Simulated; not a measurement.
# DyW2: one candidate of a structure search, part 2 of 2

Where does this trial cell of DyW2 go when cell and atoms are let free?

DFT PBE, scalar-relativistic, plane waves, PAW; 4f electrons in the core of a trivalent norm-conserving potential. The steps go on from the part before.

### 5 Relaxation on the finer mesh

The end of the coarse run is made exact in the group found at a tolerance of 0.06 Å and reduced to its primitive cell.

File input.yaml:

```yaml
crystal:
  lattice:
    - [0.0, 3.2060023811, 3.2060023811]
    - [3.2060023811, 0.0, 3.2060023811]
    - [3.2060023811, 3.2060023811, 0.0]
  atoms:
    - { symbol: Dy, position: [0.0, 0.0, 0.0] }
    - { symbol: W, position: [0.25, 0.25, 0.25] }
    - { symbol: W, position: [0.75, 0.75, 0.75] }
basis:
  ecutwfc: 630
kpoints:
  mp_grid: { grid: [12, 12, 12] }
hamiltonian:
  xc: pbe
  pseudopotentials:
    kind: paw
    paw: { Dy: "pseudopotentials/pbe/nc/lanthanide_3plus/Dy.nc.paw" }
scf:
  occupations: { method: gaussian, width: 0.1 }
output:
  forces: true
  stress: true
  eigenvalues: true
relax:
  adjacent_minimum: "off"
  f_tol: 0.01
  max_steps: 80
  cell: { stress_tol: 0.05 }
```

On the command line:

```
$ dft run input.yaml --threads 1 --pin off --max-ram 2560MiB --backend cpu --events-out ev --progress --plain --runs-dir out
```

Output:

```text
Warning: RAYON_NUM_THREADS=1 ignored (pool sized by the plan → 1); use --threads N
Dy: read from a norm-conserving record beside PAW files; such a site has no one-centre terms, and under a hybrid no exact exchange with its core (scaled_semilocal), whatever hamiltonian.pseudopotentials.frozen_core_exchange says
Engine: dft, x86_64-unknown-linux-gnu
Pseudopotentials: kind: paw
Pseudopotential: Dy, nc, valence charge 11, recommended cutoff 625.861884 eV (normal), <dir>
Pseudopotential: W, paw, valence charge 14, recommended cutoff 420 eV (normal), W.paw
Functional definition: PBE
  parameter kappa = 0.804
  parameter beta = 0.06672455060314922
  exchange = pbe_x(kappa = kappa, mu = beta*pi^2/3)
  correlation = pbe_c(beta = beta)
Crystal: 3 atoms, lattice volume = 65.905 Å³
Basis set: ecut = 630 eV, 2421 PW (Γ), exchange–correlation on 80×80×80 points (8 copies of the dense FFT grid, shifted against one another)
Bands: 24, of which v1, the nominal top of the filled ones, is band 20 counted from 1 (19 counted from 0)
Symmetry: 48 space group operations
Space group: Fm-3m (ITA 225), of the structure as read, at distance tolerance 4.0e-5 Å
k-points: 72 of 1728
Non-local potential: Dy, projectors of the file, l = 0: 2, l = 1: 2, l = 2: 2, l = 3: 1
Non-local potential: W, projectors of the file, l = 0: 3, l = 1: 2, l = 2: 2, l = 3: 1
PAW form: soft (Blöchl's): semilocal exchange-correlation on the pseudo side does not see the compensation charge
PAW one-centre angular grid: W, 590 points (default); XC on 64 Gauss nodes
Initial density: superposition of atomic densities (chi_scale 0.1, normalization cell, long waves kept (reshape's long-wave potential 0.00 eV rms))
Initial wavefunctions: pseudopotential atomic-orbital guess
Functional: x = pbe(κ = 0.804, μ = 0.2195149727645171), c = pbe(β = 0.06672455060314922)
SCF iter   1: F=—  HF=-21947.925580 eV  |F-HF|=—  |Δ(HF+E_count)|=         —  Δρ=1.06e-1  dr2=1.65e1  ethr=3.10e-3  ⟨swp⟩=6.3  Hψ=8207  notcnv=0
preconditioner: auto → Kerker (q_TF=auto, 2.500 Å⁻¹)  [metal: Δε(μ)=0.008 eV  Ē_g=3.350 eV  σ=0.100 eV  W_gap=0.04  n_scr=14 (ndim 8)  ℏωp=17.7 eV  f_vac=0.000  D(μ)=3.69/eV (n_scr^D=26)]
SCF iter   2: F=—  HF=-21944.703040 eV  |F-HF|=—  |Δ(HF+E_count)|=    3.22e0  Δρ=3.53e-2  dr2=1.81e0  ethr=3.10e-3  ⟨swp⟩=4.4  Hψ=4868  notcnv=0  defer=12
SCF iter   3: F=—  HF=-21944.328914 eV  |F-HF|=—  |Δ(HF+E_count)|=   3.74e-1  Δρ=7.73e-3  dr2=7.34e-2  ethr=3.10e-3  ⟨swp⟩=3.4  Hψ=3332  notcnv=0  defer=12
SCF iter   4: F=—  HF=-21944.309051 eV  |F-HF|=—  |Δ(HF+E_count)|=   1.99e-2  Δρ=2.29e-3  dr2=6.04e-3  ethr=1.88e-4  ⟨swp⟩=2.9  Hψ=3388  notcnv=0  defer=10
SCF iter   5: F=—  HF=-21944.308360 eV  |F-HF|=—  |Δ(HF+E_count)|=   6.91e-4  Δρ=1.14e-3  dr2=1.61e-3  ethr=1.55e-5  ⟨swp⟩=2.4  Hψ=2680  notcnv=0  defer=10
SCF iter   6: F=—  HF=-21944.308290 eV  |F-HF|=—  |Δ(HF+E_count)|=   7.07e-5  Δρ=3.37e-4  dr2=8.71e-5  ethr=4.12e-6  ⟨swp⟩=2.2  Hψ=2565  notcnv=0  defer=10
SCF iter   7: F=—  HF=-21944.308332 eV  |F-HF|=—  |Δ(HF+E_count)|=   4.25e-5  Δρ=4.76e-5  dr2=1.26e-6  ethr=2.23e-7  ⟨swp⟩=3.0  Hψ=2948  notcnv=0  defer=9
SCF iter   8: F=—  HF=-21944.308334 eV  |F-HF|=—  |Δ(HF+E_count)|=   1.61e-6  Δρ=1.30e-5  dr2=1.03e-7  ethr=2.56e-10  ⟨swp⟩=12.2  Hψ=10761  notcnv=0
SCF iter   9: F=-21944.308334 eV  HF=-21944.308334 eV  |F-HF|=2.03e-9  |Δ(HF+E_count)|=   9.52e-8  Δρ=2.57e-6  dr2=5.79e-9  ethr=2.56e-10  ⟨swp⟩=5.8  Hψ=6294  notcnv=0
SCF 1 converged in 9 iterations: F = -21944.308334 eV  dr2 = 5.79e-9
relax step   1: F+E_penalty+E_count = -21944.30833376 eV  Δ(F+E_penalty+E_count) = +0.000e0 eV  max|allowed force component| = 3.855e-17 eV/Å  Δτ_max = 0.0000 Å  P = -0.328 GPa  Ω = 65.905 Å³  (9 SCF iters, dr2 threshold 1.00e-7 eV, accepted)
Crystal: 3 atoms, lattice volume = 65.399 Å³
Basis set: ecut = 630 eV, 2397 PW (Γ), exchange–correlation on 80×80×80 points (8 copies of the dense FFT grid, shifted against one another)
Initial density: handed on by an earlier stage of this run
Initial wavefunctions: those handed on with the density
iter 1 solved again at ethr=8.87e-7 eV; its pass at ethr=3.10e-3 eV (dr2=3.46e-4 eV) is discarded
SCF iter   1: F=—  HF=-21944.308409 eV  |F-HF|=—  |Δ(HF+E_count)|=         —  Δρ=5.62e-4  dr2=4.11e-4  ethr=8.87e-7  ⟨swp⟩=3.0  Hψ=10630  notcnv=0
preconditioner: auto → Kerker (q_TF=auto, 2.503 Å⁻¹)  [metal: Δε(μ)=0.015 eV  Ē_g=2.959 eV  σ=0.100 eV  W_gap=0.09  n_scr=14 (ndim 8)  ℏωp=17.8 eV  f_vac=0.000  D(μ)=3.10/eV (n_scr^D=26)]
SCF iter   2: F=—  HF=-21944.308333 eV  |F-HF|=—  |Δ(HF+E_count)|=   7.60e-5  Δρ=2.91e-4  dr2=1.12e-4  ethr=8.87e-7  ⟨swp⟩=2.0  Hψ=2139  notcnv=0
SCF iter   3: F=—  HF=-21944.308300 eV  |F-HF|=—  |Δ(HF+E_count)|=   3.35e-5  Δρ=8.21e-5  dr2=1.16e-5  ethr=2.86e-7  ⟨swp⟩=2.6  Hψ=2377  notcnv=0
SCF iter   4: F=—  HF=-21944.308296 eV  |F-HF|=—  |Δ(HF+E_count)|=   3.85e-6  Δρ=2.89e-5  dr2=1.05e-6  ethr=2.98e-8  ⟨swp⟩=2.2  Hψ=2324  notcnv=0
iter 5 did not close the SCF: its close was put off for the readings that it lacked (scf_convergence_deferred on its scf_iter line)
SCF iter   5: F=-21944.308296 eV  HF=-21944.308296 eV  |F-HF|=6.56e-9  |Δ(HF+E_count)|=   6.03e-8  Δρ=6.89e-6  dr2=3.97e-8  ethr=2.68e-9  ⟨swp⟩=2.6  Hψ=2589  notcnv=0
SCF iter   6: F=-21944.308296 eV  HF=-21944.308296 eV  |F-HF|=1.72e-9  |Δ(HF+E_count)|=   1.51e-8  Δρ=1.39e-6  dr2=1.40e-9  ethr=1.02e-10  ⟨swp⟩=4.3  Hψ=8108  notcnv=0
SCF 2 converged in 6 iterations: F = -21944.308296 eV  dr2 = 1.40e-9
relax step   2: F+E_penalty+E_count = -21944.30829608 eV  Δ(F+E_penalty+E_count) = +3.768e-5 eV  max|allowed force component| = 1.326e-16 eV/Å  Δτ_max = 0.0000 Å  P = +0.457 GPa  Ω = 65.399 Å³  energy of the carried Pulay correction = +1.591e-4 eV  (6 SCF iters, dr2 threshold 2.69e-7 eV, rejected (line search))
Crystal: 3 atoms, lattice volume = 65.693 Å³
iter 1 solved again at ethr=3.02e-7 eV; its pass at ethr=3.10e-3 eV (dr2=1.18e-4 eV) is discarded
SCF iter   1: F=—  HF=-21944.308660 eV  |F-HF|=—  |Δ(HF+E_count)|=         —  Δρ=3.25e-4  dr2=1.38e-4  ethr=3.02e-7  ⟨swp⟩=3.0  Hψ=10539  notcnv=0
preconditioner: auto → Kerker (q_TF=auto, 2.501 Å⁻¹)  [metal: Δε(μ)=0.012 eV  Ē_g=2.942 eV  σ=0.100 eV  W_gap=0.07  n_scr=14 (ndim 8)  ℏωp=17.7 eV  f_vac=0.000  D(μ)=3.13/eV (n_scr^D=26)]
SCF iter   2: F=—  HF=-21944.308634 eV  |F-HF|=—  |Δ(HF+E_count)|=   2.61e-5  Δρ=1.69e-4  dr2=3.79e-5  ethr=3.02e-7  ⟨swp⟩=2.0  Hψ=2174  notcnv=0
SCF iter   3: F=—  HF=-21944.308623 eV  |F-HF|=—  |Δ(HF+E_count)|=   1.08e-5  Δρ=4.71e-5  dr2=3.85e-6  ethr=9.72e-8  ⟨swp⟩=2.7  Hψ=2390  notcnv=0
SCF iter   4: F=—  HF=-21944.308620 eV  |F-HF|=—  |Δ(HF+E_count)|=   3.20e-6  Δρ=1.67e-5  dr2=3.59e-7  ethr=9.88e-9  ⟨swp⟩=2.2  Hψ=2360  notcnv=0
SCF iter   5: F=—  HF=-21944.308620 eV  |F-HF|=—  |Δ(HF+E_count)|=   2.28e-8  Δρ=4.41e-6  dr2=1.84e-8  ethr=9.21e-10  ⟨swp⟩=2.5  Hψ=2479  notcnv=0
SCF iter   6: F=—  HF=-21944.308620 eV  |F-HF|=—  |Δ(HF+E_count)|=   3.96e-9  Δρ=8.82e-7  dr2=6.47e-10  ethr=4.72e-11  ⟨swp⟩=3.0  Hψ=3014  notcnv=0
SCF iter   7: F=-21944.308620 eV  HF=-21944.308620 eV  |F-HF|=2.55e-11  |Δ(HF+E_count)|=  6.84e-10  Δρ=1.78e-7  dr2=1.40e-11  ethr=1.00e-12  ⟨swp⟩=8.8  Hψ=12715  notcnv=0
SCF 3 converged in 7 iterations: F = -21944.308620 eV  dr2 = 1.40e-11
relax step   3: F+E_penalty+E_count = -21944.30862005 eV  Δ(F+E_penalty+E_count) = -2.863e-4 eV  max|allowed force component| = 2.174e-16 eV/Å  Δτ_max = 0.0000 Å  P = -0.002 GPa  Ω = 65.693 Å³  energy of the carried Pulay correction = +6.656e-5 eV  (7 SCF iters, accepted)
Initial wavefunctions: pseudopotential atomic-orbital guess (no wavefunctions were taken with the density)
iter 1 solved again at ethr=9.43e-8 eV; its pass at ethr=3.10e-3 eV (dr2=3.68e-5 eV) is discarded
SCF iter   1: F=—  HF=-21944.308559 eV  |F-HF|=—  |Δ(HF+E_count)|=         —  Δρ=5.75e-6  dr2=2.17e-9  ethr=9.43e-8  ⟨swp⟩=5.5  Hψ=15067  notcnv=0
eigensolver tolerance schedule: the retry pair's looser diagonalisation over-reported the residual by 16925.85 of it (diagonalisation noise at 1.06 of the residual, at the tolerance the schedule requests for it); recorded, not acted on — ethr = c·dr2/N_el stays at c = 1.0e-1
SCF iter   2: F=—  HF=-21944.308558 eV  |F-HF|=—  |Δ(HF+E_count)|=   7.61e-7  Δρ=2.90e-6  dr2=4.59e-10  ethr=5.57e-12  ⟨swp⟩=5.2  Hψ=5343  notcnv=0
SCF iter   3: F=—  HF=-21944.308558 eV  |F-HF|=—  |Δ(HF+E_count)|=   1.16e-9  Δρ=7.35e-7  dr2=3.47e-11  ethr=1.18e-12  ⟨swp⟩=2.1  Hψ=2990  notcnv=0
iter 4 did not close the SCF: its close was put off for the readings that it lacked (scf_convergence_deferred on its scf_iter line)
SCF iter   4: F=-21944.308558 eV  HF=-21944.308558 eV  |F-HF|=1.82e-11  |Δ(HF+E_count)|=  6.18e-11  Δρ=4.61e-8  dr2=7.49e-13  ethr=1.00e-12  ⟨swp⟩=1.9  Hψ=1943  notcnv=0
iter 5 did not close the SCF: its close was put off for the readings that it lacked (scf_convergence_deferred on its scf_iter line)
SCF iter   5: F=-21944.308558 eV  HF=-21944.308558 eV  |F-HF|=1.82e-11  |Δ(HF+E_count)|=  7.28e-12  Δρ=1.37e-8  dr2=1.57e-13  ethr=1.00e-12  ⟨swp⟩=1.9  Hψ=2029  notcnv=0
iter 6 did not close the SCF: its close was put off for the readings that it lacked (scf_convergence_deferred on its scf_iter line)
SCF iter   6: F=-21944.308558 eV  HF=-21944.308558 eV  |F-HF|=3.64e-12  |Δ(HF+E_count)|=  2.55e-11  Δρ=4.99e-9  dr2=2.33e-14  ethr=1.00e-12  ⟨swp⟩=1.7  Hψ=1894  notcnv=0
iter 7 did not close the SCF: its close was put off for the readings that it lacked (scf_convergence_deferred on its scf_iter line)
SCF iter   7: F=-21944.308558 eV  HF=-21944.308558 eV  |F-HF|=7.28e-12  |Δ(HF+E_count)|=  2.91e-11  Δρ=2.13e-9  dr2=4.26e-15  ethr=1.00e-12  ⟨swp⟩=1.7  Hψ=1892  notcnv=0
SCF iter   8: F=-21944.308558 eV  HF=-21944.308558 eV  |F-HF|=7.28e-12  |Δ(HF+E_count)|=  4.37e-11  Δρ=9.36e-10  dr2=1.98e-16  ethr=1.00e-12  ⟨swp⟩=6.1  Hψ=7867  notcnv=0
SCF 4 converged in 8 iterations: F = -21944.308558 eV  dr2 = 1.98e-16
relax step   4: F+E_penalty+E_count = -21944.30855820 eV  Δ(F+E_penalty+E_count) = +6.185e-5 eV  max|allowed force component| = 1.866e-16 eV/Å  Δτ_max = 0.0000 Å  P = -0.005 GPa  Ω = 65.693 Å³  stress off target by 4.51e-3 GPa  SCF on the basis re-selected at this cell (its energy is not comparable with the rows above)  (8 SCF iters)
basis re-selected at this cell: Δ(F+E_penalty+E_count) = +6.185e-5 eV, ΔP = -0.002 GPa vs the last step (what re-selecting the basis moved, of the pressure what is left beyond the Pulay correction that the steps carried, after the strain that the cell walked since its last selection, with what the two solves' SCF thresholds leave and, on support functions, any second-order correction that the steps lacked; it is no measure of the basis error at this ecutwfc). This SCF's stress stands 4.51e-3 GPa from its target on what of the cell is left free (relax.cell.stress_tol is 5.00e-2 GPa) and its largest allowed force component is 1.87e-16 eV/Å (relax.f_tol is 1.00e-2 eV/Å): within both
SCF converged after 8 iterations
Free energy (F): -21944.308558 eV
Harris-Foulkes:  -21944.308558 eV  (|F-HF|=7.28e-12)
Internal energy: -21944.292930 eV  (E = F + TS)
E sigma→0 (E₀):  -21944.300744 eV
Entropy (-TS):   -0.015628 eV (-5.209 meV/atom)
Fermi energy:    14.841542 eV
--- Per-component energies (eV) ---
  E_band       = -422.454549
  E_kinetic    = 1189.216106
  E_local      = -2345.733523  (includes V_loc(G=0)·N_el)
  E_nonlocal   = 32.298661
  E_hartree    = 813.523623
  E_xc         = -828.538052
  E_vxc        = -674.731508  (∫ρ·V_xc dr)
  E_paw        = -17125.731754  (= ΣΔE_a)
  E_vpaw       = -250.551495  (= ΣTr[D̂ρ^β])
  E_aug_tail   = -0.000038  (compensation charges beyond the density's cutoff)
  E_ewald      = -3679.327955
  E_smearing   = -0.015628  (= −TS)
  E_closure    = 0.000000  (closes the sum)
  Σ components = -21944.308558   (vs F -21944.308558, Δ=0.00e0)
--- Forces (eV/Å), atoms counted from 1 ---
  atom   1  Dy    -0.00000000    -0.00000000     0.00000000
  atom   2  W     -0.00000000    -0.00000000    -0.00000000
  atom   3  W      0.00000000     0.00000000     0.00000000
  max |Σ_I F_I| component: 4.63e-17 eV/Å
--- Stress (GPa, compression-positive) ---
       -0.004507      -0.000000      -0.000000
       -0.000000      -0.004507      -0.000000
       -0.000000      -0.000000      -0.004507
  P = ⅓ Tr σ = -0.0045 GPa (-0.045 kbar)
--- Band table (eV; the first three rows and the last of 72) ---
  k-point 0: bands = ["-58.9655", "-58.9433", "-30.5855", "-23.2794", "-23.2794", "-23.2794", "-23.1281", "-23.1281", "-23.1281", "-6.7690", "-6.7690", "-6.7690", "8.4255", "11.6384", "11.6384", "13.7356", "13.7356", "13.7356", "15.0047", "15.0047", "15.0047", "17.8191", "17.8191", "17.8191"]
  k-point 1: bands = ["-58.9651", "-58.9437", "-30.5864", "-23.2776", "-23.2770", "-23.2770", "-23.1308", "-23.1308", "-23.1287", "-6.7718", "-6.7673", "-6.7673", "8.5463", "11.6929", "11.6929", "13.5901", "13.7469", "13.7469", "14.9788", "14.9788", "15.0980", "17.4110", "17.4110", "17.4214"]
  k-point 2: bands = ["-58.9640", "-58.9448", "-30.5887", "-23.2716", "-23.2700", "-23.2700", "-23.1389", "-23.1389", "-23.1313", "-6.7794", "-6.7628", "-6.7628", "8.8961", "11.8550", "11.8550", "13.3271", "13.7655", "13.7655", "14.9194", "14.9194", "15.1068", "16.6740", "16.8462", "16.8462"]
  k-point 71: bands = ["-58.9543", "-58.9543", "-30.6024", "-23.3196", "-23.2753", "-23.2091", "-23.2091", "-23.0997", "-23.0956", "-6.7867", "-6.7867", "-6.7193", "11.5125", "11.5125", "12.0445", "13.0408", "14.0960", "14.0960", "14.2071", "14.9686", "14.9686", "15.4306", "16.0291", "17.3333"]
--- Relaxed structure (3 steps of the walk, 2 accepted, 1 SCFs on fresh bases) ---
  F+E_penalty+E_count = -21944.30855820 eV   max|allowed force component| = 1.866e-16 eV/Å   (the final SCF, on the basis selected at the relaxed cell)
  cell:  # Å, volume = 65.6929 Å³
    - [1.0190744065791179e-34, 3.2025515453757913, 3.2025515453757913]
    - [3.2025515453757913, 7.643058049343385e-34, 3.2025515453757913]
    - [3.2025515453757913, 3.2025515453757913, 1.1719355675659856e-33]
  atoms:
    - { symbol: Dy, position: [-1.3949156678190848e-35, 2.604711686264047e-35, 2.484775012021659e-35] }
    - { symbol: W, position: [0.25, 0.25, 0.25] }
    - { symbol: W, position: [0.75, 0.75, 0.75] }
```

It took 52 s on 1 thread of Intel Xeon at 2.70GHz, shared host; peak memory 0.49 GiB.

The steps of the relaxation:

| step | E - E(step 1) (eV/cell) | largest force component (eV/Å) | pressure (GPa) | volume (Å³) |
| --- | --- | --- | --- | --- |
| 1 | 0.0000 | 0.0000 | -0.33 | 65.91 |
| 2 | 0.0000 | 0.0000 | 0.46 | 65.40 |
| 3 | -0.0003 | 0.0000 | 0.00 | 65.69 |
| 4 | -0.0002 | 0.0000 | 0.00 | 65.69 |

Step 1 is the start. Step 4 repeats the geometry before it on a plane-wave basis chosen anew for that cell, so its energy need not be comparable with the rows above. Step 2 was tried and not accepted.

Lengths and angles in the start's conventional setting:

|  | before | after | change |
| --- | --- | --- | --- |
| a (Å) | 6.412 | 6.405 | -0.1 % |
| b (Å) | 6.412 | 6.405 | -0.1 % |
| c (Å) | 6.412 | 6.405 | -0.1 % |
| volume (Å³/atom) | 21.97 | 21.90 | -0.3 % |
| shortest distance (Å) | 2.776 | 2.773 | -0.1 % |
| space group (0.01 Å) | Fm-3m | Fm-3m | same |

Forces and stress were held to the start's 48 operations: a distortion of lower symmetry was not tested.

### 6 Outcome

The summary covers parts 1 to 2. Changes of volume or cell count from the first structure of part 1.

| quantity | value |
| --- | --- |
| symmetry at the end (tolerance 0.05 Å) | space group Fm-3m (No. 225) |
| conventional cell | a = 6.405 Å, b = 6.405 Å, c = 6.405 Å, α = 90.00°, β = 90.00°, γ = 90.00° |
| volume | 21.90 Å³/atom |
| energy over the elements | +2.16 eV/atom |
| gap on the mesh | none (metal) |

The space group Fm-3m (No. 225) is kept, and the volume per atom shrinks by 16.0 % from the first guess. With a positive formation energy it can't be a ground state. No finished test with a distortion of lower symmetry is shown, so the end may be a saddle point. Spin-orbit coupling is left out for Dy, W. The lanthanide's 4f electrons sit in the core of its potential, so it is trivalent by construction and shows no f bands or moments.

